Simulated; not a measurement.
# Ba3Cr: a trial structure relaxed, part 2 of 4

Where does Ba3Cr go from the start given, A15 type (Pm-3n, No. 223)?

DFT PBE, scalar-relativistic, plane waves, PAW.

### Step 3. Coarse relaxation (candidate A)

input.yaml

```yaml
crystal:
  lattice:
    - [6.3700443237, 0.0, 0.0]
    - [0.0, 6.3700443237, 0.0]
    - [0.0, 0.0, 6.3700443237]
  atoms:
    - { symbol: Ba, position: [0.0, 0.5, 0.25] }
    - { symbol: Ba, position: [0.0, 0.5, 0.75] }
    - { symbol: Ba, position: [0.25, 0.0, 0.5] }
    - { symbol: Ba, position: [0.75, 0.0, 0.5] }
    - { symbol: Ba, position: [0.5, 0.75, 0.0] }
    - { symbol: Ba, position: [0.5, 0.25, 0.0] }
    - { symbol: Cr, position: [0.0, 0.0, 0.0], spin: 4.74 }
    - { symbol: Cr, position: [0.5, 0.5, 0.5], spin: 4.74 }
basis:
  ecutwfc: 420
kpoints:
  mp_grid: { grid: [4, 4, 4] }
hamiltonian:
  xc: pbe
scf:
  occupations: { method: gaussian, width: 0.1 }
  lower_state_search: "off"
output:
  forces: true
  stress: true
  eigenvalues: true
  populations: true
magnetization:
  spin_polarized: true
relax:
  adjacent_minimum: "off"
  f_tol: 0.04
  max_steps: 70
  cell: { stress_tol: 0.4 }
```

Run with:

```
> dft run input.yaml --threads 1 --pin off --max-ram 2560MiB --backend cpu --events-out ev --progress --plain --runs-dir out
```

Log:

```text
Warning: RAYON_NUM_THREADS=1 ignored (pool sized by the plan → 1); use --threads N
Engine: dft, x86_64-unknown-linux-gnu
Pseudopotentials: kind: paw
Pseudopotential: Ba, paw, valence charge 10, recommended cutoff 420 eV (normal), Ba.paw
Pseudopotential: Cr, paw, valence charge 14, recommended cutoff 420 eV (normal), Cr.paw
Functional definition: PBE
  parameter kappa = 0.804
  parameter beta = 0.06672455060314922
  exchange = pbe_x(kappa = kappa, mu = beta*pi^2/3)
  correlation = pbe_c(beta = beta)
Crystal: 8 atoms, lattice volume = 258.480 Å³
Basis set: ecut = 420 eV, 5041 PW (Γ), exchange–correlation on 90×90×90 points (8 copies of the dense FFT grid, shifted against one another)
Bands: 59, of which v1, the nominal top of the filled ones, is band 44 counted from 1 (43 counted from 0)
Symmetry: 48 space group operations
Space group: Pm-3n (ITA 223), of the structure as read, at distance tolerance 6.4e-5 Å
Magnetic group: BNS 223.104 (UNI 1606), of the structure as read, at distance tolerance 6.4e-5 Å
k-points: 10 of 64
Non-local potential: Ba, projectors of the file, l = 0: 3, l = 1: 2, l = 2: 2, l = 3: 2
Non-local potential: Cr, projectors of the file, l = 0: 3, l = 1: 2, l = 2: 3, l = 3: 1
PAW form: soft (Blöchl's): semilocal exchange-correlation on the pseudo side does not see the compensation charge
PAW one-centre angular grid: Ba, 194 points (default); XC on 64 Gauss nodes
PAW one-centre angular grid: Cr, 590 points (default); XC on 64 Gauss nodes
Initial density: superposition of atomic densities (chi_scale 0.1, normalization cell, long waves kept (reshape's long-wave potential 0.00 eV rms))
Starting moments: Σ|m| = 9.48 μB on 2 of 8 sites
Initial wavefunctions: pseudopotential atomic-orbital guess
Functional: x = pbe(κ = 0.804, μ = 0.2195149727645171), c = pbe(β = 0.06672455060314922)
SCF iter   1: F=—  HF=-42468.846156 eV  |F-HF|=—  |Δ(HF+E_count)|=         —  Δρ=2.29e-1 (↑2.29e-1 ↓2.39e-2)  dr2=2.86e2  dr2_m=2.74e1  M=2.262 μB ∫|m|=2.273 μB  β_m=0.30  ethr=3.10e-3  ⟨swp⟩=12.4  Hψ=6475  notcnv=0
preconditioner: auto → Kerker (q_TF=auto, 2.280 Å⁻¹)  [metal: Δε(μ)=0.019 eV  Ē_g=10.525 eV  σ=0.100 eV  W_gap=0.11  n_scr=56 (ndim 8)  ℏωp=17.9 eV  f_vac=0.000  D(μ)=12.36/eV (n_scr^D=92)]
spin=Collinear: Kerker preconditioning applied to the charge; magnetization (m = ρ↑ − ρ↓) channel mixes plain (no charge-response kernel on spin).
SCF iter   2: F=—  HF=-42452.957373 eV  |F-HF|=—  |Δ(HF+E_count)|=    1.59e1  Δρ=1.14e-1 (↑7.46e-2 ↓1.14e-1)  dr2=1.01e2  dr2_m=1.34e0  M=5.526 μB ∫|m|=6.826 μB  β_m=0.30  ethr=3.10e-3  ⟨swp⟩=6.3  Hψ=5263  notcnv=0  defer=99
SCF iter   3: F=—  HF=-42446.221302 eV  |F-HF|=—  |Δ(HF+E_count)|=    6.74e0  Δρ=1.51e-2 (↑1.51e-2 ↓8.99e-3)  dr2=1.89e0  dr2_m=1.72e-1  M=8.697 μB ∫|m|=9.480 μB  β_m=0.30  ethr=3.10e-3  ⟨swp⟩=5.7  Hψ=4180  notcnv=0  defer=85
Mixer restart at iter 3: flushing history
spin-set hold released at iteration 3 (the charge has settled, or the pull on large starting moments outlasts its swing): the magnetisation degrees of freedom join the quasi-Newton model from the next iteration; the mixer history was flushed
SCF iter   4: F=—  HF=-42446.105484 eV  |F-HF|=—  |Δ(HF+E_count)|=   1.16e-1  Δρ=7.43e-3 (↑7.04e-3 ↓7.43e-3)  dr2=3.32e-1  dr2_m=8.62e-3  M=8.881 μB ∫|m|=9.889 μB  β_m=0.37  ethr=2.15e-3  ⟨swp⟩=3.5  Hψ=2501  notcnv=0  defer=90
SCF iter   5: F=—  HF=-42446.126615 eV  |F-HF|=—  |Δ(HF+E_count)|=   2.11e-2  Δρ=4.58e-3 (↑4.40e-3 ↓4.58e-3)  dr2=2.14e-1  dr2_m=1.63e-2  M=8.847 μB ∫|m|=9.974 μB  β_m=0.47  ethr=3.78e-4  ⟨swp⟩=2.0  Hψ=2219  notcnv=0  defer=88
SCF iter   6: F=—  HF=-42446.185911 eV  |F-HF|=—  |Δ(HF+E_count)|=   5.93e-2  Δρ=1.98e-3 (↑1.98e-3 ↓1.23e-3)  dr2=1.97e-2  dr2_m=2.02e-3  M=8.865 μB ∫|m|=10.327 μB  β_m=0.72  ethr=2.43e-4  ⟨swp⟩=3.3  Hψ=2016  notcnv=0  defer=90
SCF iter   7: F=—  HF=-42446.196513 eV  |F-HF|=—  |Δ(HF+E_count)|=   1.06e-2  Δρ=4.38e-4 (↑4.18e-4 ↓4.38e-4)  dr2=3.53e-4  dr2_m=3.64e-4  M=8.785 μB ∫|m|=10.460 μB  β_m=0.71  ethr=2.24e-5  ⟨swp⟩=2.4  Hψ=2096  notcnv=0  defer=90
SCF iter   8: F=—  HF=-42446.197869 eV  |F-HF|=—  |Δ(HF+E_count)|=   1.36e-3  Δρ=2.93e-4 (↑2.69e-4 ↓2.93e-4)  dr2=1.09e-4  dr2_m=1.68e-4  M=8.761 μB ∫|m|=10.499 μB  β_m=0.85  ethr=4.01e-7  ⟨swp⟩=2.8  Hψ=2084  notcnv=0  defer=88
SCF iter   9: F=—  HF=-42446.198980 eV  |F-HF|=—  |Δ(HF+E_count)|=   1.11e-3  Δρ=1.36e-4 (↑1.36e-4 ↓5.68e-5)  dr2=8.13e-5  dr2_m=1.24e-5  M=8.715 μB ∫|m|=10.564 μB  β_m=0.93  ethr=1.24e-7  ⟨swp⟩=3.5  Hψ=2216  notcnv=0  defer=88
SCF iter  10: F=—  HF=-42446.198957 eV  |F-HF|=—  |Δ(HF+E_count)|=   2.29e-5  Δρ=4.24e-5 (↑4.24e-5 ↓2.33e-5)  dr2=1.06e-5  dr2_m=1.19e-6  M=8.695 μB ∫|m|=10.571 μB  β_m=0.96  ethr=9.24e-8  ⟨swp⟩=2.4  Hψ=1827  notcnv=0  defer=91
SCF iter  11: F=—  HF=-42446.198962 eV  |F-HF|=—  |Δ(HF+E_count)|=   5.38e-6  Δρ=1.35e-5 (↑1.35e-5 ↓6.51e-6)  dr2=1.22e-6  dr2_m=8.85e-8  M=8.688 μB ∫|m|=10.575 μB  β_m=0.98  ethr=1.20e-8  ⟨swp⟩=2.1  Hψ=1845  notcnv=0  defer=91
iter 12 did not close the SCF: its close was put off until two iterations running show no level that it waits for move by more than its bar (scf_convergence_deferred on its scf_iter line)
SCF iter  12: F=-42446.198962 eV  HF=-42446.198962 eV  |F-HF|=4.82e-9  |Δ(HF+E_count)|=   2.27e-7  Δρ=1.25e-6 (↑8.88e-7 ↓1.25e-6)  dr2=6.81e-9  dr2_m=1.77e-9  M=8.687 μB ∫|m|=10.575 μB  β_m=0.99  ethr=1.14e-10  ⟨swp⟩=18.1  Hψ=8031  notcnv=0
iter 13 did not close the SCF: its close was put off until two iterations running show no level that it waits for move by more than its bar (scf_convergence_deferred on its scf_iter line)
SCF iter  13: F=-42446.198962 eV  HF=-42446.198962 eV  |F-HF|=3.20e-10  |Δ(HF+E_count)|=   1.44e-8  Δρ=4.64e-7 (↑4.64e-7 ↓1.82e-7)  dr2=6.43e-10  dr2_m=1.46e-10  M=8.686 μB ∫|m|=10.576 μB  β_m=1.00  ethr=7.74e-12  ⟨swp⟩=1.6  Hψ=3229  notcnv=0
SCF iter  14: F=-42446.198962 eV  HF=-42446.198962 eV  |F-HF|=3.20e-10  |Δ(HF+E_count)|=  1.38e-10  Δρ=2.42e-7 (↑2.42e-7 ↓8.22e-8)  dr2=3.48e-10  dr2_m=1.82e-11  M=8.686 μB ∫|m|=10.576 μB  ethr=1.00e-12  ⟨swp⟩=1.4  Hψ=3207  notcnv=0
SCF 1 converged in 14 iterations: F = -42446.198962 eV  dr2 = 3.48e-10
relax step   1: F+E_penalty+E_count = -42446.19896232 eV  Δ(F+E_penalty+E_count) = +0.000e0 eV  max|allowed force component| = 3.494e-18 eV/Å  Δτ_max = 0.0000 Å  P = +7.486 GPa  Ω = 258.480 Å³  (14 SCF iters, dr2 threshold 1.00e-7 eV, accepted)
[... from here on, the SCF cycles and remarks between the steps are left out ...]
relax step   2: F+E_penalty+E_count = -42447.53002310 eV  Δ(F+E_penalty+E_count) = -1.331e0 eV  max|allowed force component| = 2.167e-18 eV/Å  Δτ_max = 0.0000 Å  P = +3.618 GPa  Ω = 298.156 Å³  energy of the carried Pulay correction = -1.616e-3 eV  (8 SCF iters, dr2 threshold 8.00e-7 eV, accepted)
relax step   3: F+E_penalty+E_count = -42448.13110519 eV  Δ(F+E_penalty+E_count) = -6.011e-1 eV  max|allowed force component| = 3.772e-18 eV/Å  Δτ_max = 0.0000 Å  P = +0.979 GPa  Ω = 341.697 Å³  energy of the carried Pulay correction = -3.145e-3 eV  (11 SCF iters, dr2 threshold 8.00e-7 eV, accepted)
relax step   4: F+E_penalty+E_count = -42448.19122401 eV  Δ(F+E_penalty+E_count) = -6.012e-2 eV  max|allowed force component| = 3.067e-18 eV/Å  Δτ_max = 0.0000 Å  P = +0.032 GPa  Ω = 361.249 Å³  energy of the carried Pulay correction = -3.764e-3 eV  (11 SCF iters, dr2 threshold 8.00e-7 eV, accepted)
relax step   5: F+E_penalty+E_count = -42448.29504599 eV  Δ(F+E_penalty+E_count) = -1.038e-1 eV  max|allowed force component| = 3.112e-18 eV/Å  Δτ_max = 0.0000 Å  P = +0.556 GPa  Ω = 361.249 Å³  stress off target by 5.56e-1 GPa  SCF on the basis re-selected at this cell (its energy is not comparable with the rows above)  (8 SCF iters)
relax step   6: F+E_penalty+E_count = -42448.32193955 eV  Δ(F+E_penalty+E_count) = -2.689e-2 eV  max|allowed force component| = 1.839e-18 eV/Å  Δτ_max = 0.0000 Å  P = +0.168 GPa  Ω = 373.535 Å³  energy of the carried Pulay correction = -5.710e-4 eV  (10 SCF iters, dr2 threshold 7.73e-7 eV, accepted)
relax step   7: F+E_penalty+E_count = -42448.32245395 eV  Δ(F+E_penalty+E_count) = -5.144e-4 eV  max|allowed force component| = 1.965e-18 eV/Å  Δτ_max = 0.0000 Å  P = +0.168 GPa  Ω = 373.535 Å³  stress off target by 1.68e-1 GPa  SCF on the basis re-selected at this cell (its energy is not comparable with the rows above)  (5 SCF iters)
basis re-selected at this cell: Δ(F+E_penalty+E_count) = -5.144e-4 eV, ΔP = -0.001 GPa vs the last step (what re-selecting the basis moved, of the pressure what is left beyond the Pulay correction that the steps carried, after the strain that the cell walked since its last selection, with what the two solves' SCF thresholds leave and, on support functions, any second-order correction that the steps lacked; it is no measure of the basis error at this ecutwfc). The dense FFT grid was sized anew with the basis: this SCF ran on 50×50×50 points, the steps before it on 48×48×48, so part of this shift can come from that change (see relax.cell in the input reference). This SCF's stress stands 1.68e-1 GPa from its target on what of the cell is left free (relax.cell.stress_tol is 4.00e-1 GPa) and its largest allowed force component is 1.97e-18 eV/Å (relax.f_tol is 4.00e-2 eV/Å): within both
SCF converged after 5 iterations
Magnetization: 8.7401 μB (48.3700 up, 39.6300 down)
Absolute magnetization: 12.0495 μB (∫|ρ↑−ρ↓|, with the PAW one-centre terms)
Spin contamination: 1.7889 ħ² per cell (⟨S²⟩ above its minimum at these occupations)
Per-site moments (μB) at R_I (Å): [(-0.08489173532747726, 1.4853808706661311), (-0.0848917353274774, 1.4853808706661311), (-0.08489173532747685, 1.4853808706661311), (-0.08489173532747778, 1.4853808706661311), (-0.08489173532747815, 1.4853808706661311), (-0.08489173532747725, 1.4853808706661311), (4.722019061915222, 1.6607062996436461), (4.722019061915226, 1.6607062996436461)]
Free energy (F): -42448.322454 eV
Harris-Foulkes:  -42448.322454 eV  (|F-HF|=8.51e-10)
Internal energy: -42448.281712 eV  (E = F + TS)
E sigma→0 (E₀):  -42448.302083 eV
Entropy (-TS):   -0.040742 eV (-5.093 meV/atom)
Fermi energy:    7.155820 eV
--- Per-component energies (eV) ---
  E_band       = -1024.544060
  E_kinetic    = 1685.160977
  E_local      = -6579.699199  (includes V_loc(G=0)·N_el)
  E_nonlocal   = 518.443681
  E_hartree    = 2609.084303
  E_xc         = -1274.837373
  E_vxc        = -1153.019313  (∫ρ·V_xc dr)
  E_paw        = -33758.783157  (= ΣΔE_a)
  E_vpaw       = -713.593726  (= ΣTr[D̂ρ^β])
  E_aug_tail   = 0.000744  (compensation charges beyond the density's cutoff)
  E_ewald      = -5647.651689
  E_smearing   = -0.040742  (= −TS)
  E_closure    = 0.000000  (closes the sum)
  Σ components = -42448.322454   (vs F -42448.322454, Δ=0.00e0)
--- Forces (eV/Å), atoms counted from 1 ---
  atom   1  Ba    -0.00000000    -0.00000000     0.00000000
  atom   2  Ba     0.00000000     0.00000000    -0.00000000
  atom   3  Ba    -0.00000000    -0.00000000     0.00000000
  atom   4  Ba    -0.00000000     0.00000000    -0.00000000
  atom   5  Ba     0.00000000     0.00000000     0.00000000
  atom   6  Ba    -0.00000000     0.00000000    -0.00000000
  atom   7  Cr    -0.00000000     0.00000000     0.00000000
  atom   8  Cr    -0.00000000     0.00000000     0.00000000
  max |Σ_I F_I| component: 1.26e-18 eV/Å
--- Stress (GPa, compression-positive) ---
        0.167676       0.000000       0.000000
        0.000000       0.167676      -0.000000
        0.000000      -0.000000       0.167676
  P = ⅓ Tr σ = 0.1677 GPa (1.677 kbar)
--- Band table (eV; the first three rows and the last of 20) ---
  k-point 0 ↑: bands = ["-65.3951", "-65.3951", "-36.7780", "-36.7780", "-36.7780", "-36.7780", "-36.7780", "-36.7780", "-21.5450", "-21.4982", "-21.4982", "-21.3522", "-21.3522", "-21.3522", "-7.5079", "-7.5079", "-7.3829", "-6.8639", "-6.8639", "-6.8639", "-6.5481", "-6.5481", "-6.5481", "-6.5232", "-6.5232", "-6.5232", "-6.4442", "-6.4442", "-6.4442", "-6.0504", "-6.0504", "-6.0504", "3.6204", "4.7786", "5.7342", "5.7342", "5.9087", "5.9087", "5.9087", "5.9626", "5.9626", "6.0124", "6.0124", "6.0124", "6.6285", "6.6285", "6.6285", "6.9699", "6.9699", "6.9699", "7.3263", "7.3263", "7.4757", "7.7859", "7.7859", "7.7859", "7.9767", "8.7058", "8.7058"]
[... 3 lines left out ...]
--- Relaxed structure (5 steps of the walk, 5 accepted, 2 SCFs on fresh bases) ---
  F+E_penalty+E_count = -42448.32245395 eV   max|allowed force component| = 1.965e-18 eV/Å   (the final SCF, on the basis selected at the relaxed cell)
  cell:  # Å, volume = 373.5353 Å³
    - [7.201846645653969, -1.7734604904565795e-33, -4.622231866529366e-33]
    - [-2.8006231274631054e-33, 7.201846645653969, 1.5407439555097887e-33]
    - [-2.3111159332646827e-33, 1.5407439555097887e-33, 7.201846645653969]
  atoms:
    - { symbol: Ba, position: [2.3275979451520795e-35, 0.5, 0.25] }
    - { symbol: Ba, position: [1.8236951341931444e-35, 0.5, 0.75] }
    - { symbol: Ba, position: [0.25, -2.674769266569584e-35, 0.5] }
    - { symbol: Ba, position: [0.75, 3.812979424526612e-35, 0.5] }
    - { symbol: Ba, position: [0.5, 0.75, 2.2759282233252307e-36] }
    - { symbol: Ba, position: [0.5, 0.25, 7.295272629361438e-36] }
    - { symbol: Cr, position: [-1.1209869173480836e-35, -7.98912317960761e-36, 3.1026437725547274e-36] }
    - { symbol: Cr, position: [0.5, 0.5, 0.5] }
--- Löwdin populations: 8 sites ---
  site symbol       q [e]    m [muB]
     0     Ba      9.1105    -0.0656
     1     Ba      9.1105    -0.0656
     2     Ba      9.1105    -0.0656
     3     Ba      9.1105    -0.0656
     4     Ba      9.1105    -0.0656
     5     Ba      9.1105    -0.0656
     6     Cr     14.4373     4.8164
     7     Cr     14.4373     4.8164
  spilling = 0.050710 (of n_electrons = 88.000000)
```

It took 2.4 min on 1 thread of Intel Xeon 6975P-C (Granite Rapids), shared host; peak memory 0.87 GiB.

The steps of the relaxation:

```
step  E - E(step 1) (eV/cell)  largest force component (eV/Å)  pressure (GPa)  volume (Å³)
   1                   0.0000                          0.0000            7.49       258.48
   2                  -1.3311                          0.0000            3.62       298.16
   3                  -1.9321                          0.0000            0.98       341.70
   4                  -1.9923                          0.0000            0.03       361.25
   5                  -2.0961                          0.0000            0.56       361.25
   6                  -2.1230                          0.0000            0.17       373.54
   7                  -2.1235                          0.0000            0.17       373.54
```

Step 1 is the start. Steps 5, 7 each repeat the geometry before them on a plane-wave basis chosen anew, so the energy can jump there without any move.

|  | before | after | change |
| --- | --- | --- | --- |
| a (Å) | 6.370 | 7.202 | +13.1 % |
| b (Å) | 6.370 | 7.202 | +13.1 % |
| c (Å) | 6.370 | 7.202 | +13.1 % |
| volume (Å³/atom) | 32.31 | 46.69 | +44.5 % |
| shortest distance (Å) | 3.185 | 3.601 | +13.1 % |
| space group (0.01 Å) | Pm-3n | Pm-3n | same |

Forces and stress were held to the start's 48 operations: a distortion of lower symmetry was not tested.

Site by site:

```csv
atom,moment in the atom's sphere (μB),Löwdin electrons
Ba1,-0.08,9.11
Ba2,-0.08,9.11
Ba3,-0.08,9.11
Ba4,-0.08,9.11
Ba5,-0.08,9.11
Ba6,-0.08,9.11
Cr7,4.72,14.44
Cr8,4.72,14.44
```

The Löwdin counts miss 4.46 of the 88 electrons, which the atomic orbitals do not span, so they are no charges.

[end of part 2 of 4]
